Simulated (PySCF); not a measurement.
# C2H8Ge: NMR shieldings, spin-spin couplings, relativistic core levels, part 2 of 2

PySCF 2.14.0. Atoms count from 0.

## 8. NMR shieldings: PBE0/pcJ-1 Ge:dyall-v2z, spin-free

Job settings and geometry (Å):

```
{"job": {"kind": "hnmr", "xc": "PBE0", "basis": {"default": "pcJ-1", "Ge": "dyall-v2z"}, "rel": "sf"}, "charge": 0, "multiplicity": 1}
C      1.280777     1.008402    -0.327514
Ge     0.149713    -0.500747     0.186878
C     -1.722684    -0.120306    -0.224038
H      2.337906     0.801161    -0.107457
H      0.982314     1.913624     0.221870
H      1.182758     1.209035    -1.404756
H      0.305121    -0.771566     1.700395
H      0.600934    -1.768723    -0.572715
H     -2.365221    -0.964594     0.064803
H     -2.059751     0.774824     0.319175
H     -1.849008     0.059155    -1.301953
```

Method: PBE0/pcJ-1 Ge:dyall-v2z GIAO NMR shielding, spin-free X2C, Gaussian nuclei, gas phase.

Standard output:

```text
spin-free SCF
coarse grid: 37552 points
cycle   1  E = -2179.4898731097  dE = -1.862e-01  |g| = 5.338e-01  |ddm| = 2.292e+00
cycle   2  E = -2179.4668195330  dE =  2.305e-02  |g| = 6.985e-01  |ddm| = 6.442e-01
cycle   3  E = -2179.5340060439  dE = -6.719e-02  |g| = 4.335e-02  |ddm| = 3.416e-01
cycle   4  E = -2179.5340436250  dE = -3.758e-05  |g| = 2.939e-02  |ddm| = 3.044e-02
cycle   5  E = -2179.5341829976  dE = -1.394e-04  |g| = 3.830e-03  |ddm| = 1.736e-02
cycle   6  E = -2179.5341854980  dE = -2.500e-06  |g| = 5.566e-04  |ddm| = 3.319e-03
final grid: 78432 points
cycle   7  E = -2179.5343132091  dE = -9.957e-08  |g| = 6.669e-04  |ddm| = 1.149e-03
cycle   8  E = -2179.5343132062  dE =  2.901e-09  |g| = 4.930e-04  |ddm| = 8.216e-04
cycle   9  E = -2179.5343132664  dE = -6.021e-08  |g| = 1.472e-04  |ddm| = 4.915e-04
cycle  10  E = -2179.5343132717  dE = -5.284e-09  |g| = 3.025e-05  |ddm| = 1.138e-04
converged SCF energy = -2179.5343132717
check of the scalar solution
cycle   1  E = -2179.5343132717  dE = -2.180e+03  |FDS-SDF| = 3.025e-05
cycle   2  E = -2179.5343132718  dE = -1.246e-10  |FDS-SDF| = 2.611e-05
converged, E = -2179.5343132718

Field gradients (au) and densities at the nuclei (bohr^-3)
atom        Vxx        Vyy        Vzz        centre      nuclear mean
  0 C      0.0008     0.0028    -0.0036        125.721        125.718
  1 Ge     0.0121     0.0493    -0.0615      29253.591      29224.215
  2 C      0.0006     0.0032    -0.0037        125.721        125.718
  3 H     -0.1441    -0.1477     0.2918          0.466          0.466
  4 H     -0.1438    -0.1470     0.2908          0.467          0.467
  5 H     -0.1438    -0.1470     0.2908          0.467          0.467
  6 H     -0.0662    -0.0671     0.1332          0.411          0.411
  7 H     -0.0662    -0.0671     0.1332          0.411          0.411
  8 H     -0.1440    -0.1475     0.2916          0.466          0.466
  9 H     -0.1440    -0.1471     0.2911          0.467          0.467
 10 H     -0.1439    -0.1471     0.2910          0.467          0.467
without picture change
  1 Ge                          -0.0627                     45024.050

Core orbital energies (eV)
atom   shell        mean    spread
  1 Ge 1s       -11005.633   0.000
  1 Ge 2s        -1390.380   0.000
  1 Ge 3s         -175.831   0.000
  1 Ge 4s          -17.084   0.000
  1 Ge 2p        -1213.734   0.008
  1 Ge 3p         -121.309   0.017
  1 Ge 3d          -32.102   0.084

Shielding tensors (ppm)
atom      isotropic    diamagn.    paramagn.     s11        s22        s33       span
  0 C       187.87      250.32      -62.45     183.74     186.66     193.21       9.47
  1 Ge     1488.41     2768.36    -1279.95    1408.21    1483.73    1573.30     165.09
  2 C       187.93      250.27      -62.34     183.90     186.68     193.20       9.31
  3 H        30.97       29.20        1.77      25.70      27.72      39.49      13.78
  4 H        31.09       29.89        1.20      26.13      28.50      38.65      12.52
  5 H        31.10       29.84        1.26      26.12      28.52      38.64      12.52
  6 H        27.06       28.81       -1.75      20.87      22.20      38.11      17.24
  7 H        27.06       28.78       -1.72      20.87      22.20      38.11      17.24
  8 H        30.97       29.10        1.87      25.69      27.73      39.48      13.79
  9 H        31.09       29.83        1.26      26.12      28.51      38.65      12.53
 10 H        31.09       29.77        1.32      26.13      28.50      38.65      12.53
```

Wall time 26 s (1 thread of Arm Neoverse V1, shared host); peak memory 0.99 GiB.

## 9. Spin-spin couplings: PBE0/pcJ-1 Ge:dyall-v2z, spin-free

Settings changed since step 8:

```diff
@@ -1,2 +1,2 @@
-{"job": {"kind": "hnmr", "xc": "PBE0", "basis": {"default": "pcJ-1", "Ge": "dyall-v2z"}, "rel": "sf"}, "charge": 0, "multiplicity": 1}
+{"job": {"kind": "hj", "xc": "PBE0", "basis": {"default": "pcJ-1", "Ge": "dyall-v2z"}, "rel": "sf", "atoms": [1]}, "charge": 0, "multiplicity": 1}
 C      1.280777     1.008402    -0.327514
```

With the program's defaults for keys left out, this is: PBE0/pcJ-1 Ge:dyall-v2z indirect spin-spin coupling, X2C without spin-orbit coupling, Gaussian nuclei, gas phase.

Standard output:

```text
spin-free SCF
coarse grid: 37552 points
cycle   1  E = -2179.4898731097  dE = -1.862e-01  |g| = 5.338e-01  |ddm| = 2.292e+00
cycle   2  E = -2179.4668195330  dE =  2.305e-02  |g| = 6.985e-01  |ddm| = 6.442e-01
cycle   3  E = -2179.5340060439  dE = -6.719e-02  |g| = 4.335e-02  |ddm| = 3.416e-01
cycle   4  E = -2179.5340436250  dE = -3.758e-05  |g| = 2.939e-02  |ddm| = 3.044e-02
cycle   5  E = -2179.5341829976  dE = -1.394e-04  |g| = 3.830e-03  |ddm| = 1.736e-02
cycle   6  E = -2179.5341854980  dE = -2.500e-06  |g| = 5.566e-04  |ddm| = 3.319e-03
final grid: 78432 points
cycle   7  E = -2179.5343132091  dE = -9.957e-08  |g| = 6.669e-04  |ddm| = 1.149e-03
cycle   8  E = -2179.5343132062  dE =  2.901e-09  |g| = 4.930e-04  |ddm| = 8.216e-04
cycle   9  E = -2179.5343132664  dE = -6.021e-08  |g| = 1.472e-04  |ddm| = 4.915e-04
cycle  10  E = -2179.5343132717  dE = -5.284e-09  |g| = 3.025e-05  |ddm| = 1.138e-04
converged SCF energy = -2179.5343132717
two-component SCF
cycle   1  E = -2179.5343132721  dE = -2.180e+03  |FDS-SDF| = 3.025e-05
cycle   2  E = -2179.5343132722  dE = -1.373e-10  |FDS-SDF| = 2.611e-05
converged, E = -2179.5343132722

Indirect spin-spin couplings
  i        j     bonds      J/Hz   K/1e19 T2/J   anisotropy/Hz
  1  73Ge   0  13C    1      -17.38      164.45       -28.5
  1  73Ge   2  13C    1      -17.41      164.72       -28.6
  1  73Ge   3   1H    2        2.78       -6.61        -3.1
  1  73Ge   4   1H    2        2.95       -7.01        -3.1
  1  73Ge   5   1H    2        2.95       -7.01        -3.1
  1  73Ge   6   1H    1      -88.80      211.27       -14.4
  1  73Ge   7   1H    1      -88.80      211.28       -14.4
  1  73Ge   8   1H    2        2.82       -6.72        -3.2
  1  73Ge   9   1H    2        2.94       -7.00        -3.1
  1  73Ge  10   1H    2        2.94       -7.00        -3.1
```

It took 49 s on 1 thread of Arm Neoverse V1, shared host; peak memory 0.83 GiB.

## 10. Relativistic core levels: PBE0/pcJ-1 Ge:dyall-v2z, spin-free

Settings changed since step 9:

```diff
@@ -1,2 +1,2 @@
-{"job": {"kind": "hj", "xc": "PBE0", "basis": {"default": "pcJ-1", "Ge": "dyall-v2z"}, "rel": "sf", "atoms": [1]}, "charge": 0, "multiplicity": 1}
+{"job": {"kind": "hxps", "xc": "PBE0", "basis": {"default": "pcJ-1", "Ge": "dyall-v2z"}, "rel": "sf", "holes": [[1, "2p"]]}, "charge": 0, "multiplicity": 1}
 C      1.280777     1.008402    -0.327514
```

Level: PBE0/pcJ-1 Ge:dyall-v2z core ionisation, delta-SCF with one localised hole, spin-free X2C, Gaussian nuclei, gas phase.

Standard output:

```text
spin-free SCF
coarse grid: 37552 points
cycle   1  E = -2179.4898731097  dE = -1.862e-01  |g| = 5.338e-01  |ddm| = 2.292e+00
cycle   2  E = -2179.4668195330  dE =  2.305e-02  |g| = 6.985e-01  |ddm| = 6.442e-01
cycle   3  E = -2179.5340060439  dE = -6.719e-02  |g| = 4.335e-02  |ddm| = 3.416e-01
cycle   4  E = -2179.5340436250  dE = -3.758e-05  |g| = 2.939e-02  |ddm| = 3.044e-02
cycle   5  E = -2179.5341829976  dE = -1.394e-04  |g| = 3.830e-03  |ddm| = 1.736e-02
cycle   6  E = -2179.5341854980  dE = -2.500e-06  |g| = 5.566e-04  |ddm| = 3.319e-03
final grid: 78432 points
cycle   7  E = -2179.5343132091  dE = -9.957e-08  |g| = 6.669e-04  |ddm| = 1.149e-03
cycle   8  E = -2179.5343132062  dE =  2.901e-09  |g| = 4.930e-04  |ddm| = 8.216e-04
cycle   9  E = -2179.5343132664  dE = -6.021e-08  |g| = 1.472e-04  |ddm| = 4.915e-04
cycle  10  E = -2179.5343132717  dE = -5.284e-09  |g| = 3.025e-05  |ddm| = 1.138e-04
converged SCF energy = -2179.5343132717
two-component SCF
cycle   1  E = -2179.5343132721  dE = -2.180e+03  |FDS-SDF| = 3.025e-05
cycle   2  E = -2179.5343132722  dE = -1.373e-10  |FDS-SDF| = 2.611e-05
converged, E = -2179.5343132722

Field gradients (au) and densities at the nuclei (bohr^-3)
atom        Vxx        Vyy        Vzz        centre      nuclear mean
  0 C      0.0008     0.0028    -0.0036        125.721        125.718
  1 Ge     0.0121     0.0493    -0.0615      29253.591      29224.215
  2 C      0.0006     0.0032    -0.0037        125.721        125.718
  3 H     -0.1441    -0.1477     0.2918          0.466          0.466
  4 H     -0.1438    -0.1470     0.2908          0.467          0.467
  5 H     -0.1438    -0.1470     0.2908          0.467          0.467
  6 H     -0.0662    -0.0671     0.1332          0.411          0.411
  7 H     -0.0662    -0.0671     0.1332          0.411          0.411
  8 H     -0.1440    -0.1475     0.2916          0.466          0.466
  9 H     -0.1440    -0.1471     0.2911          0.467          0.467
 10 H     -0.1439    -0.1471     0.2910          0.467          0.467
without picture change
  1 Ge                          -0.0627                     45024.050

Core orbital energies (eV)
atom   shell        mean    spread
  1 Ge 1s       -11005.633   0.000
  1 Ge 2s        -1390.380   0.000
  1 Ge 3s         -175.831   0.000
  1 Ge 4s          -17.084   0.000
  1 Ge 2p1/2     -1213.738   0.000
  1 Ge 2p3/2     -1213.732   0.004
  1 Ge 3p1/2      -121.317   0.000
  1 Ge 3p3/2      -121.304   0.010
  1 Ge 3d3/2       -32.135   0.005
  1 Ge 3d5/2       -32.080   0.075

hole in 2p3/2 of atom 1
cycle   1  E = -2133.2037553048  dE = -2.133e+03  |FDS-SDF| = 6.625e+00
cycle   2  E = -2133.1138403071  dE =  8.991e-02  |FDS-SDF| = 5.626e+00
cycle   3  E = -2134.2969037728  dE = -1.183e+00  |FDS-SDF| = 6.389e-01
cycle   4  E = -2134.3166019907  dE = -1.970e-02  |FDS-SDF| = 8.587e-02
cycle   5  E = -2134.3174285758  dE = -8.266e-04  |FDS-SDF| = 3.155e-02
cycle   6  E = -2134.3176747748  dE = -2.462e-04  |FDS-SDF| = 2.102e-03
cycle   7  E = -2134.3176756069  dE = -8.321e-07  |FDS-SDF| = 5.448e-04
cycle   8  E = -2134.3176756905  dE = -8.365e-08  |FDS-SDF| = 7.725e-05
converged, E = -2134.3176756905

Core binding energies (eV)
atom   line    delta-SCF   -orbital   splitting
  1 Ge 2p       1230.407    1213.73         -
```

Run time: 34 s. Hardware: 1 thread of Arm Neoverse V1, shared host; peak memory 0.93 GiB.

## 11. Relativistic core levels: PBE0/pcJ-1 Ge:dyall-v2z, non-relativistic

Settings changed since step 10:

```diff
@@ -1,2 +1,2 @@
-{"job": {"kind": "hxps", "xc": "PBE0", "basis": {"default": "pcJ-1", "Ge": "dyall-v2z"}, "rel": "sf", "holes": [[1, "2p"]]}, "charge": 0, "multiplicity": 1}
+{"job": {"kind": "hxps", "xc": "PBE0", "basis": {"default": "pcJ-1", "Ge": "dyall-v2z"}, "rel": "nr", "holes": [[1, "2p"]]}, "charge": 0, "multiplicity": 1}
 C      1.280777     1.008402    -0.327514
```

With the program's defaults for keys left out, this is: PBE0/pcJ-1 Ge:dyall-v2z core ionisation, delta-SCF with one localised hole, non-relativistic, Gaussian nuclei, gas phase.

Standard output:

```text
non-relativistic SCF
coarse grid: 37552 points
cycle   1  E = -2157.6078321067  dE = -1.302e+01  |g| = 1.848e+00  |ddm| = 2.323e+00
cycle   2  E = -2157.5607324960  dE =  4.710e-02  |g| = 1.379e+00  |ddm| = 7.314e-01
cycle   3  E = -2157.6691329366  dE = -1.084e-01  |g| = 5.172e-01  |ddm| = 5.574e-01
cycle   4  E = -2157.6863101369  dE = -1.718e-02  |g| = 3.328e-02  |ddm| = 1.463e-01
cycle   5  E = -2157.6863979877  dE = -8.785e-05  |g| = 1.454e-02  |ddm| = 2.547e-02
cycle   6  E = -2157.6864507588  dE = -5.277e-05  |g| = 9.405e-04  |ddm| = 1.053e-02
cycle   7  E = -2157.6864509796  dE = -2.207e-07  |g| = 1.688e-04  |ddm| = 1.069e-03
final grid: 78432 points
cycle   8  E = -2157.6864636853  dE = -1.730e-08  |g| = 1.206e-04  |ddm| = 6.382e-04
cycle   9  E = -2157.6864636869  dE = -1.581e-09  |g| = 1.147e-04  |ddm| = 2.225e-04
cycle  10  E = -2157.6864636894  dE = -2.573e-09  |g| = 3.538e-05  |ddm| = 9.079e-05
converged SCF energy = -2157.6864636894
two-component SCF
cycle   1  E = -2157.6864636895  dE = -2.158e+03  |FDS-SDF| = 3.538e-05
cycle   2  E = -2157.6864636894  dE =  9.095e-12  |FDS-SDF| = 4.111e-05
converged, E = -2157.6864636894

Field gradients (au) and densities at the nuclei (bohr^-3)
atom        Vxx        Vyy        Vzz        centre      nuclear mean
  0 C      0.0032     0.0059    -0.0091        125.146        125.144
  1 Ge     0.0112     0.0471    -0.0583      22239.596      22225.749
  2 C      0.0034     0.0057    -0.0091        125.146        125.144
  3 H     -0.1441    -0.1480     0.2921          0.466          0.466
  4 H     -0.1438    -0.1472     0.2911          0.466          0.466
  5 H     -0.1438    -0.1473     0.2911          0.466          0.466
  6 H     -0.0679    -0.0688     0.1367          0.413          0.413
  7 H     -0.0679    -0.0687     0.1366          0.413          0.413
  8 H     -0.1441    -0.1478     0.2919          0.466          0.466
  9 H     -0.1440    -0.1474     0.2914          0.466          0.466
 10 H     -0.1439    -0.1473     0.2913          0.466          0.466

Core orbital energies (eV)
atom   shell        mean    spread
  1 Ge 1s       -10857.652   0.000
  1 Ge 2s        -1356.499   0.000
  1 Ge 3s         -170.276   0.000
  1 Ge 4s          -16.929   0.000
  1 Ge 2p1/2     -1206.245   0.000
  1 Ge 2p3/2     -1206.239   0.004
  1 Ge 3p1/2      -120.076   0.000
  1 Ge 3p3/2      -120.063   0.010
  1 Ge 3d3/2       -32.960   0.006
  1 Ge 3d5/2       -32.907   0.070

hole in 2p3/2 of atom 1
cycle   1  E = -2111.6473395949  dE = -2.112e+03  |FDS-SDF| = 6.558e+00
cycle   2  E = -2111.5818063596  dE =  6.553e-02  |FDS-SDF| = 5.541e+00
cycle   3  E = -2112.7301638100  dE = -1.148e+00  |FDS-SDF| = 6.094e-01
cycle   4  E = -2112.7481422333  dE = -1.798e-02  |FDS-SDF| = 8.336e-02
cycle   5  E = -2112.7489674982  dE = -8.253e-04  |FDS-SDF| = 3.044e-02
cycle   6  E = -2112.7491956456  dE = -2.281e-04  |FDS-SDF| = 2.060e-03
cycle   7  E = -2112.7491964605  dE = -8.149e-07  |FDS-SDF| = 5.312e-04
cycle   8  E = -2112.7491965417  dE = -8.122e-08  |FDS-SDF| = 7.557e-05
converged, E = -2112.7491965417

Core binding energies (eV)
atom   line    delta-SCF   -orbital   splitting
  1 Ge 2p       1222.805    1206.24         -
```

Wall time 31 s (1 thread of Arm Neoverse V1, shared host); peak memory 0.86 GiB.

## 12. Shieldings side by side

```csv
run,Ge1,C0,C2,H3,H8,H6,H7,time
"step 3, PBE0/pcJ-1 Ge:dyall-v2z, spin–orbit",1680.7,190.3,190.4,30.9,30.9,27.2,27.2,70 s
"step 6, PBE0/pcJ-1 Ge:dyall-v2z, non-relativistic",1488.4,189.8,189.8,31.0,31.0,27.2,27.2,23 s
"step 8, PBE0/pcJ-1 Ge:dyall-v2z, spin-free",1488.4,187.9,187.9,31.0,31.0,27.1,27.1,26 s
```

## 13. Results

The summary covers parts 1 to 2.

```
                                                                     quantity                                    value
                                                                  point group                                      C2v
                                         rotational constants (main isotopes)                    12.46, 5.52, 4.23 GHz
energy from spin-orbit coupling (step 3, PBE0/pcJ-1 Ge:dyall-v2z, spin–orbit)                               -0.0430 Eh
                     shieldings (step 3, PBE0/pcJ-1 Ge:dyall-v2z, spin–orbit)       C0 190.3, Ge1 1680.7, C2 190.4 ppm
energy from spin-orbit coupling (step 4, PBE0/pcJ-1 Ge:dyall-v2z, spin–orbit)                               -0.0430 Eh
       largest reduced coupling (step 4, PBE0/pcJ-1 Ge:dyall-v2z, spin–orbit)  Ge1–H7: J = -88.1 Hz, K = 210·10¹⁹ T²/J
       Ge1 2p3/2 binding energy (step 5, PBE0/pcJ-1 Ge:dyall-v2z, spin–orbit)               1220.2 eV, 2p1/2 1251.9 eV
energy from spin-orbit coupling (step 5, PBE0/pcJ-1 Ge:dyall-v2z, spin–orbit)                               -0.0430 Eh
               shieldings (step 6, PBE0/pcJ-1 Ge:dyall-v2z, non-relativistic)       C0 189.8, Ge1 1488.4, C2 189.8 ppm
 largest reduced coupling (step 7, PBE0/pcJ-1 Ge:dyall-v2z, non-relativistic)  Ge1–H7: J = -80.1 Hz, K = 191·10¹⁹ T²/J
                      shieldings (step 8, PBE0/pcJ-1 Ge:dyall-v2z, spin-free)       C0 187.9, Ge1 1488.4, C2 187.9 ppm
        largest reduced coupling (step 9, PBE0/pcJ-1 Ge:dyall-v2z, spin-free)  Ge1–H7: J = -88.8 Hz, K = 211·10¹⁹ T²/J
          Ge1 2p binding energy (step 10, PBE0/pcJ-1 Ge:dyall-v2z, spin-free)                                1230.4 eV
   Ge1 2p binding energy (step 11, PBE0/pcJ-1 Ge:dyall-v2z, non-relativistic)                                1222.8 eV
```

**Reading.** Over 5 steps the energy fell by 0.092 eV; of the close pairs, Ge1–H7 changed most, 1.502 to 1.545 Å. No frequency check was run at this level, so the end point may be a saddle. In step 3, Ge1 has the widest tensor, 166 ppm. Ge1 moves most between the runs, by 192 ppm; the labels say what changes from run to run.
